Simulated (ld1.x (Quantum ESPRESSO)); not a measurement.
**An ultrasoft potential for Tb, from input to tests**

Aim: build the potential from the settings below, then test how well it stands in for the atom: other configurations, scattering, ghost states and the plane-wave cutoff that it needs.

Method: ld1.x (Quantum ESPRESSO) 7.5, PBE, scalar-relativistic.

### 1 Starting point

The settings as typed:

| Property | Result |
| --- | --- |
| element | terbium (Tb, Z = 65) |
| type | ultrasoft |
| frozen core | [Kr] 4d10 |
| valence charge | 19 |
| reference configuration | 4f8 5s2 5p6 5d1 6s2 6p0 |
| partial waves | 5s (bound): rcut 2.50, rcutus 2.70 bohr; 6s (bound): rcut 2.50, rcutus 2.70 bohr; 5p (bound): rcut 2.40, rcutus 3.00 bohr; 6p (bound, empty): rcut 2.40, rcutus 3.00 bohr; 5d (bound): rcut 2.45, rcutus 2.65 bohr; 5d channel at 0.9 Ry: rcut 2.45, rcutus 2.65 bohr; 4f (bound): rcut 1.00, rcutus 1.30 bohr; 4f channel at -0.1 Ry: rcut 1.00, rcutus 1.30 bohr |
| local potential | all-electron potential smoothed inside 1.70 bohr (lloc = -1) |
| core correction | a·sin(br)/r model core inside 0.90 bohr |
| augmentation charge | PSQ, radius 0.90 bohr |

### 2 The generation run

Tb.in reads:

```
 &input
   title='Tb', zed=65., rel=1, dft='PBE', iswitch=3,
   config='[Xe] 4f8 5d1 6s2 6p0',
   nld=4, rlderiv=3.25, eminld=-6.0, emaxld=5.0, deld=0.02
 /
 &inputp
   pseudotype=3, tm=.true., lloc=-1, rcloc=1.70,
   nlcc=.true., rcore=0.90,
   which_augfun='PSQ', rmatch_augfun=0.90,
   file_pseudopw='Tb.UPF', file_wfcaegen='ae.wfc', file_wfcncgen='nc.wfc', file_beta='beta', file_chi='chi', file_wfcusgen='us.wfc'
 /
8
5S  1  0   2.00   0.00  2.50  2.70  0.0
6S  2  0   2.00   0.00  2.50  2.70  0.0
5P  2  1   6.00   0.00  2.40  3.00  0.0
6P  3  1   0.00   0.00  2.40  3.00  0.0
5D  3  2   1.00   0.00  2.45  2.65  0.0
5D  3  2   0.00   0.90  2.45  2.65  0.0
4F  4  3   8.00   0.00  1.00  1.30  0.0
4F  4  3   0.00  -0.10  1.00  1.30  0.0
 &test
   configts(1)='4f8 5s2 5p6 5d1 6s2 6p0'
 /
```

Launch:

```console
ld1.x < Tb.in > Tb.out
```

What the program wrote to Tb.out (without the banner and most projector matrices):

```text
     Program LD1 v.7.5
     --------------------------- All-electron run ----------------------------

     Tb
     scalar relativistic calculation

     atomic number is 65.00
     dft =PBE   lsd =0 sic =0 latt =0  beta=0.20 tr2=1.0E-14
     Exchange-correlation= PBE
                           (   1   4   3   4   0   0   0)
     mesh =1263 r(mesh) =  99.54529 a.u. xmin = -7.00 dx = 0.01250
     1 Ry =  13.60569312 eV, c = 137.03599908

     n l     nl                  e(Ry)          e(Ha)          e(eV)
     1 0     1S 1( 2.00)     -3812.2776     -1906.1388    -51868.6793
     2 0     2S 1( 2.00)      -632.3798      -316.1899     -8603.9655
     2 1     2P 1( 6.00)      -561.9317      -280.9659     -7645.4709
     3 0     3S 1( 2.00)      -140.7124       -70.3562     -1914.4895
     3 1     3P 1( 6.00)      -118.9913       -59.4957     -1618.9595
     4 0     4S 1( 2.00)       -28.2963       -14.1482      -384.9911
     4 1     4P 1( 6.00)       -21.1363       -10.5682      -287.5742
     3 2     3D 1(10.00)       -90.7048       -45.3524     -1234.1010
     5 0     5S 1( 2.00)        -3.7685        -1.8843       -51.2737
     5 1     5P 1( 6.00)        -2.0498        -1.0249       -27.8887
     4 2     4D 1(10.00)       -11.3101        -5.6550      -153.8814
     4 3     4F 1( 8.00)        -0.6593        -0.3296        -8.9697
     5 2     5D 1( 1.00)        -0.1781        -0.0891        -2.4233
     6 0     6S 1( 2.00)        -0.3083        -0.1541        -4.1941
     6 1     6P 1( 0.00)        -0.0979        -0.0489        -1.3320

     final scf error:  6.3E-15 reached in  30 iterations

     Etot =  -23417.588581 Ry,  -11708.794291 Ha, -318612.523920 eV

     Ekin =   25206.967748 Ry,   12603.483874 Ha,  342958.267744 eV
     Encl =  -57202.371831 Ry,  -28601.185916 Ha, -778277.917042 eV
     Eh   =    9088.829806 Ry,    4544.414903 Ha,  123659.829193 eV
     Exc  =    -511.014305 Ry,    -255.507153 Ha,   -6952.703815 eV

     normalization and overlap integrals

     s(1S/1S) =  1.000000  <r> =   0.0215  <r2> =    0.0006  r(max) =   0.0136
     s(2S/2S) =  1.000000  <r> =   0.0915  <r2> =    0.0099  r(max) =   0.0772
     s(2P/2P) =  1.000000  <r> =   0.0809  <r2> =    0.0080  r(max) =   0.0632
     s(3S/3S) =  1.000000  <r> =   0.2394  <r2> =    0.0655  r(max) =   0.2205
     s(3P/3P) =  1.000000  <r> =   0.2381  <r2> =    0.0657  r(max) =   0.2150
     s(4S/4S) =  1.000000  <r> =   0.5408  <r2> =    0.3301  r(max) =   0.5031
     s(4P/4P) =  1.000000  <r> =   0.5726  <r2> =    0.3729  r(max) =   0.5289
     s(3D/3D) =  1.000000  <r> =   0.2165  <r2> =    0.0551  r(max) =   0.1761
     s(5S/5S) =  1.000000  <r> =   1.3068  <r2> =    1.9213  r(max) =   1.1772
     s(5P/5P) =  1.000000  <r> =   1.5341  <r2> =    2.6766  r(max) =   1.3339
     s(4D/4D) =  1.000000  <r> =   0.6214  <r2> =    0.4479  r(max) =   0.5491
     s(4F/4F) =  1.000000  <r> =   0.8408  <r2> =    0.9337  r(max) =   0.5491
     s(5D/5D) =  1.000000  <r> =   2.8486  <r2> =   10.1273  r(max) =   1.9408
     s(6S/6S) =  1.000000  <r> =   3.9380  <r2> =   17.6463  r(max) =   3.3222
     s(6P/6P) =  1.000000  <r> =   5.6020  <r2> =   36.3090  r(max) =   4.5408

     ------------------------ End of All-electron run ------------------------

     --------------------- Generating US pseudopotential ---------------------

      Generating local potential from pseudized AE potential:
      Matching radius rcloc =   1.7000

      Local pseudo, rcloc= 1.691 Estimated cut-off energy=     8.74 Ry

      Computing core charge for nlcc:

       r > 0.91 : true rho core
       r < 0.91 : rho core = a sin(br)/r    a=  25.17  b=   2.99

      Integrated core pseudo-charge :   9.69
      Wfc-us  5S rcutus= 2.720  Estimated cut-off energy=     7.94 Ry
      Wfc-us  6S rcutus= 2.720  Estimated cut-off energy=    16.15 Ry
      Wfc-us  5P rcutus= 3.006  Estimated cut-off energy=     9.79 Ry
      Wfc-us  6P rcutus= 3.006  Estimated cut-off energy=    18.38 Ry
      Wfc-us  5D rcutus= 2.653  Estimated cut-off energy=    16.15 Ry
      Wfc-us  5D rcutus= 2.653  Estimated cut-off energy=    23.82 Ry
      Wfc-us  4F rcutus= 1.285  Estimated cut-off energy=    96.33 Ry
      Wfc-us  4F rcutus= 1.285  Estimated cut-off energy=   103.75 Ry

     Q pseudized with Bessel functions
     Expected ecutrho=     673.2910 due to l1=  3   l2=  3

     ------------------- End of pseudopotential generation -------------------

     [... the all-electron block is printed once more ...]


     Computing logarithmic derivative in   3.26051
     Computing logarithmic derivative in   3.26051
     Computing the partial wave expansion
     R is outside the sphere for l=    0 j= 0.00
     R is outside the sphere for l=    0 j= 0.00
     R is outside the sphere for l=    1 j= 0.00
     R is outside the sphere for l=    1 j= 0.00
     R is outside the sphere for l=    2 j= 0.00
     R is outside the sphere for l=    2 j= 0.00
     R is outside the sphere for l=    3 j= 0.00
     R is outside the sphere for l=    3 j= 0.00

     ---------------------- Testing the pseudopotential ----------------------

     Tb
     scalar relativistic calculation

     atomic number is 65.00   valence charge is 19.00
     dft =PBE   lsd =0 sic =0 latt =0  beta=0.20 tr2=1.0E-14
     mesh =1263 r(mesh) =  99.54529 xmin = -7.00 dx = 0.01250

     n l     nl             e AE (Ry)        e PS (Ry)    De AE-PS (Ry)
     4 3     4F   1( 8.00)       -0.65926       -0.65920       -0.00006
     1 0     5S   1( 2.00)       -3.76855       -3.76850       -0.00005
     2 1     5P   1( 6.00)       -2.04978       -2.04974       -0.00004
     3 2     5D   1( 1.00)       -0.17811       -0.17810       -0.00001
     2 0     6S   1( 2.00)       -0.30826       -0.30826       -0.00000
     3 1     6P   1( 0.00)       -0.09790       -0.09790       -0.00000

     eps = 9.6E-15  iter =  7

     Etot =  -23417.588581 Ry,  -11708.794291 Ha, -318612.523920 eV
     Etotps =  -282.259623 Ry,    -141.129811 Ha,   -3840.337810 eV

     Ekin =      70.932869 Ry,      35.466435 Ha,     965.090855 eV
     Encl =    -595.743449 Ry,    -297.871724 Ha,   -8105.502543 eV
     Ehrt =     240.543215 Ry,     120.271607 Ha,    3272.757162 eV
     Ecxc =     -56.071413 Ry,     -28.035706 Ha,    -762.890433 eV
     (Ecc =     -21.022953 Ry,     -10.511477 Ha,    -286.031851 eV)
     Epseu=      58.079154 Ry,      29.039577 Ha,     790.207150 eV

     ---------------------- End of pseudopotential test ----------------------
```

Wall time 1.6 s (1 thread of Neoverse-V1, shared host). This counts the later configuration tests of the new file too.

All-electron and pseudo partial waves u(r) = r·R(r), from the program's wave files:

```csv
r (bohr),6p AE,6p PS,5d AE,5d PS
0.150,0.0675,0.0268,0.1637,0.0013
0.300,-0.0304,0.1027,-0.0959,0.0098
0.450,-0.1091,0.2153,-0.2560,0.0315
0.600,-0.0495,0.3461,-0.1920,0.0700
0.750,0.0522,0.4739,-0.0276,0.1258
0.900,0.1342,0.5785,0.1490,0.1966
1.050,0.1789,0.6438,0.3015,0.2772
1.200,0.1884,0.6602,0.4198,0.3607
1.350,0.1709,0.6261,0.5051,0.4398
1.500,0.1348,0.5471,0.5620,0.5078
1.650,0.0875,0.4349,0.5963,0.5602
1.800,0.0345,0.3042,0.6132,0.5943
1.950,-0.0204,0.1702,0.6174,0.6107
2.100,-0.0745,0.0458,0.6125,0.6121
2.250,-0.1262,-0.0604,0.6013,0.6025
2.400,-0.1746,-0.1451,0.5857,0.5865
2.550,-0.2192,-0.2093,0.5674,0.5675
2.700,-0.2597,-0.2578,0.5474,0.5474
2.850,-0.2961,-0.2961,0.5266,0.5266
3.000,-0.3286,-0.3286,0.5053,0.5053
3.150,-0.3571,-0.3571,0.4840,0.4840
3.300,-0.3818,-0.3818,0.4628,0.4628
3.450,-0.4030,-0.4030,0.4419,0.4419
3.600,-0.4206,-0.4206,0.4213,0.4213
3.750,-0.4349,-0.4349,0.4011,0.4011
3.900,-0.4463,-0.4463,0.3813,0.3813
```

### 3 Testing the new file in other configurations

Tb.test.in reads:

```
 &input
   title='Tb', zed=65., rel=1, dft='PBE', iswitch=2,
   config='[Xe] 4f8 5d1 6s2 6p0'
 /
 &test
   file_pseudo='Tb.UPF', nconf=8,
   configts(1)='4f8 5s2 5p6 5d1 6s2 6p0',
   configts(2)='4f9 5s2 5p6 5d0 6s2 6p0',
   configts(3)='4f9 5s2 5p6 5d0 6s1 6p0',
   configts(4)='4f9 5s2 5p6 5d0 6s0 6p0',
   configts(5)='4f7 5s2 5p6 5d0 6s0 6p0',
   configts(6)='4f9 5s2 5p6 5d0 6s0 6p1',
   configts(7)='4f9 5s2 5p6 5d1 6s0 6p0',
   configts(8)='4f9 5s2 5p5 5d0 6s2 6p0'
 /
```

Launch:

```console
ld1.x < Tb.test.in > Tb.test.out
```

Tb.test.out, the pseudopotential blocks:

```text
     ---------------------- Testing the pseudopotential ----------------------

     Tb
     scalar relativistic calculation

     atomic number is 65.00   valence charge is 19.00
     dft =PBE   lsd =0 sic =0 latt =0  beta=0.20 tr2=1.0E-14
     mesh =1263 r(mesh) =  99.54529 xmin = -7.00 dx = 0.01250

     n l     nl             e AE (Ry)        e PS (Ry)    De AE-PS (Ry)
     4 3     4F   1( 8.00)       -0.65926       -0.65920       -0.00006
     1 0     5S   1( 2.00)       -3.76855       -3.76850       -0.00005
     2 1     5P   1( 6.00)       -2.04978       -2.04974       -0.00004
     3 2     5D   1( 1.00)       -0.17811       -0.17810       -0.00001
     2 0     6S   1( 2.00)       -0.30826       -0.30826       -0.00000
     3 1     6P   1( 0.00)       -0.09790       -0.09790       -0.00000

     eps = 9.6E-15  iter =  7

     Etot =  -23417.588581 Ry,  -11708.794291 Ha, -318612.523920 eV
     Etotps =  -282.259623 Ry,    -141.129811 Ha,   -3840.337810 eV

     Ekin =      70.932870 Ry,      35.466435 Ha,     965.090855 eV
     Encl =    -595.743449 Ry,    -297.871724 Ha,   -8105.502543 eV
     Ehrt =     240.543215 Ry,     120.271607 Ha,    3272.757162 eV
     Ecxc =     -56.071413 Ry,     -28.035706 Ha,    -762.890433 eV
     (Ecc =     -21.022953 Ry,     -10.511477 Ha,    -286.031851 eV)
     Epseu=      58.079154 Ry,      29.039577 Ha,     790.207150 eV

     ---------------------- End of pseudopotential test ----------------------
```

7 tests gave no usable energy difference (4f9 5s2 5p6 5d0 6s2 6p0; 4f9 5s2 5p6 5d0 6s1 6p0; 4f9 5s2 5p6 5d0 6s0 6p0; 4f7 5s2 5p6 5d0 6s0 6p0; others); the test run stopped with "negative rho".

### 4 Logarithmic derivatives

Taken from the files of the generation run. The phase is arctan(r·u′/u) with u = r·R, unwrapped, with energies in Ry. A pole is an energy at which the radial function vanishes at the test radius. The pseudo phase is shifted by a multiple of π to meet the all-electron one at the reference energy. Levels narrower than the energy grid can be missing from the poles. Left out: s, p, where the overlap operator is not positive , so their phases aren't trusted. The last column is the largest difference on the grid between −1 and +1 Ry.

| channel | radius (bohr) | reference (Ry) | poles AE | poles PS | window around the reference with phases within 0.05 rad (Ry) | largest difference near zero (rad) |
| --- | --- | --- | --- | --- | --- | --- |
| d | 3.26 | -0.18 | 0.29, 4.49 | 0.29, 4.08, 4.63 | below 4.1 | 0.000 |
| f | 3.26 | -0.66 | -0.64, 2.71 | -0.64, 2.71 | below 4.7 | 0.000 |

Phases (rad) along the scan:

```csv
E (Ry),d AE,d PS,f AE,f PS
-6.00,1.444,1.444,1.451,1.451
-5.48,1.438,1.438,1.446,1.446
-4.96,1.431,1.431,1.440,1.440
-4.44,1.423,1.423,1.433,1.433
-3.92,1.413,1.413,1.426,1.426
-3.40,1.401,1.401,1.416,1.416
-2.88,1.385,1.385,1.405,1.405
-2.36,1.363,1.363,1.391,1.391
-1.84,1.331,1.331,1.373,1.373
-1.32,1.274,1.274,1.346,1.346
-0.80,1.133,1.133,1.286,1.286
-0.28,-0.107,-0.107,-1.865,-1.865
0.24,-1.544,-1.544,-1.975,-1.975
0.76,-1.740,-1.740,-2.265,-2.265
1.28,-1.921,-1.921,-3.518,-3.518
1.80,-2.420,-2.419,-4.411,-4.411
2.32,-3.936,-3.933,-4.629,-4.629
2.84,-4.435,-4.433,-4.736,-4.735
3.36,-4.582,-4.581,-4.823,-4.823
3.88,-4.656,-4.660,-4.945,-4.943
4.40,-4.705,-7.833,-5.290,-5.279
4.92,-4.745,-7.875,-6.986,-6.949
```

### 5 Cutoff and ghost test in a Bessel basis

A separate test, outside the generator: the pseudo-atom's Hamiltonian at the reference potential is diagonalised in spherical Bessel functions j_l(qr) that vanish at 20 bohr, with q² up to the cutoff.

No cutoffs are read. The overlap operator is not positive in s, p (lowest eigenvalue -0.577), so the test is not defined there. The ghost test is not conclusive.

### 6 Results

| quantity | value |
| --- | --- |
| cutoffs | not determined |
| bound ghosts | not determined |
| configuration tests | no usable energy difference |
| largest phase difference near zero energy, channels read | 0.000 rad |
| lowest eigenvalue of the overlap (Bessel basis) | -0.577 (p) |
| density cutoff estimated by the generator | 673 Ry |

In words: The overlap operator is not positive definite in s, p, so a plane-wave run would break down once the basis is large enough. The test run broke off, so later configurations gave nothing; no test gave an energy difference. No cutoffs are read. Ghosts could not be judged. Near zero energy the phases of the channels with partial waves that could be evaluated agree within 0.001 rad.
